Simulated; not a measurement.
# Zn9CuS9: the cost of one run

Method: DFT PBE, scalar-relativistic, plane waves, PAW.

1 further run of the same task is left out (set aside as unsound or not needed).

### Step 1. Starting point

The structure is trigonal, space group R3m (No. 160). The conventional cell has a = 3.846 Å, b = 3.846 Å, c = 28.348 Å, α = 90.00°, β = 90.00°, γ = 120.00°. Zn (site symmetry 3m) is surrounded by 4 S at 2.36 Å. S (site symmetry 3m) is surrounded by 4 Zn at 2.36 Å.

Structure file:

```
Zn S
1.0
     1.92310    1.11030    9.44929
    -1.92310    1.11030    9.44929
     0.00000   -2.22061    9.44929
Zn S
3 3
Cartesian
  0.0000 0.0000 28.3469
  0.0000 0.0000 6.3004
  0.0000 0.0000 12.6015
  0.0000 0.0000 2.3612
  0.0000 0.0000 14.9635
  0.0000 0.0000 8.6582
```

It goes back to an entry of the Materials Project, which need not be the stable form.

This cell was relaxed beforehand with the same method: volume 20.18 Å³/atom, gap on the mesh 2.06 eV.

### Step 2. Relaxing the first end

The supercell's rows are -1 -1 2; 1 -2 1; 0 0 1 in vectors of the relaxed cell. Atom 19 is the Cu that will move.

The input, input.yaml:

```yaml
crystal:
  lattice:
    - [0.0, -6.6618213655, 0.0]
    - [5.769306538, -3.3309106827, 0.0]
    - [0.0, -2.2206071218, 9.4492875734]
  atoms:
    - { symbol: Zn, position: [0.6667007607, 0.6666666667, 0.999897718] }
    - { symbol: Zn, position: [0.3333674273, 0.3333333333, 0.999897718] }
    - { symbol: Zn, position: [3.4094e-05, 0.0, 0.999897718] }
    - { symbol: Zn, position: [0.4444128207, 0.6666666667, 0.6667615378] }
    - { symbol: Zn, position: [0.1110794874, 0.3333333333, 0.6667615378] }
    - { symbol: Zn, position: [0.7777461541, 1.0, 0.6667615378] }
    - { symbol: Zn, position: [0.2221345777, 0.6666666667, 0.3335962668] }
    - { symbol: Zn, position: [0.8888012444, 0.3333333333, 0.3335962668] }
    - { symbol: Zn, position: [0.5554679111, 1.0, 0.3335962668] }
    - { symbol: S, position: [0.5833715598, 0.6666666667, 0.2498853205] }
    - { symbol: S, position: [0.2500382265, 0.3333333333, 0.2498853205] }
    - { symbol: S, position: [0.9167048932, 0.0, 0.2498853205] }
    - { symbol: S, position: [0.1388135693, 0.6666666667, 0.583559292] }
    - { symbol: S, position: [0.805480236, 0.3333333333, 0.583559292] }
    - { symbol: S, position: [0.4721469027, 1.0, 0.583559292] }
    - { symbol: S, position: [0.3612407117, 0.6666666667, 0.9162778649] }
    - { symbol: S, position: [0.0279073784, 0.3333333333, 0.9162778649] }
    - { symbol: S, position: [0.694574045, 0.0, 0.9162778649] }
    - { symbol: Cu, position: [0.3077202635, 0.0230591412, 0.1261795552], spin: 1.0 }
basis:
  ecutwfc: 420
  xc_grid: 2
kpoints:
  mp_grid: { grid: [2, 2, 2], shift: [0.0, 0.0, 0.0] }
hamiltonian:
  xc: pbe
scf:
  occupations: { method: gaussian, width: 0.02 }
output:
  forces: true
  stress: false
  eigenvalues: true
  populations: true
  write_density: true
  write_potential: true
  elf: true
  volumetric_format: npy
magnetization:
  spin_polarized: true
relax:
  adjacent_minimum: "off"
  f_tol: 0.02
  max_steps: 60
```

Run with:

```bash
dft run input.yaml --threads 4 --pin off --max-ram 10240MiB --backend cpu --events-out ev --progress --plain --runs-dir out
```

What time and memory should one allow on 4 threads of Intel Xeon 6975P-C (Granite Rapids), shared host?

About 52 s, with a peak of 1.5 GiB.
